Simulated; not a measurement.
# CaZrN2: the cost of one run

Program: an electronic-structure code. Level of theory: DFT PBE, scalar-relativistic, plane waves, PAW. These are calculated values, not measurements.

## Step 1: The structure to begin with

Symmetry: P4/mmm, No. 123, tetragonal system. The conventional cell has a = 3.280 Å, b = 3.280 Å, c = 4.633 Å, α = 90.00°, β = 90.00°, γ = 90.00°. Ca (site symmetry 4/mmm) is surrounded by 6 N at 2.32 Å. Zr (site symmetry 4/mmm) is surrounded by 6 N at 2.32 Å. Around N (site symmetry 4/mmm) lie 2 Zr at 2.32 Å and 4 Ca at 2.32 Å. N (site symmetry 4/mmm) has 2 Ca at 2.32 Å and 4 Zr at 2.32 Å as nearest neighbours.

As a file:

```
Ca Zr N
1.0
     3.27986    0.00000    0.00000
     0.00000    3.27986    0.00000
     0.00000    0.00000    4.63299
Ca Zr N
1 1 2
Cartesian
  1.6399 1.6399 2.3165
  0.0000 0.0000 0.0000
  0.0000 0.0000 2.3165
  1.6399 1.6399 0.0000
```

Recipe of the guess: species swapped into a database cell of HfTiN2 (P4/mmm, No. 123), with Zr on the Hf sites and Ca on the Ti sites. Lengths come from tabulated atomic sizes and are only a guess.

## Step 2: Probe: one point on a coarse mesh

Input file input.yaml:

```yaml
crystal:
  lattice:
    - [3.27986035, 0.0, 0.0]
    - [0.0, 3.27986035, 0.0]
    - [0.0, 0.0, 4.63298635]
  atoms:
    - { symbol: Ca, position: [0.5, 0.5, 0.5] }
    - { symbol: Zr, position: [0.0, 0.0, 0.0] }
    - { symbol: "N", position: [0.0, 0.0, 0.5] }
    - { symbol: "N", position: [0.5, 0.5, 0.0] }
basis:
  ecutwfc: 420
kpoints:
  mp_grid: { grid: [6, 6, 4] }
hamiltonian:
  xc: pbe
scf:
  occupations: { method: gaussian, width: 0.1 }
  lower_state_search: "off"
output:
  forces: true
  stress: true
  eigenvalues: true
```

Launch:

```console
dft run input.yaml --threads 1 --pin off --max-ram 2560MiB --backend cpu --events-out ev --progress --plain --runs-dir out
```

**Question.** How long does this run take on 1 thread of Intel Xeon Platinum 8259CL at 2.50GHz (Skylake/Cascade Lake), shared host, and how much memory does it need?

About 2 s, with a peak of 0.39 GiB.
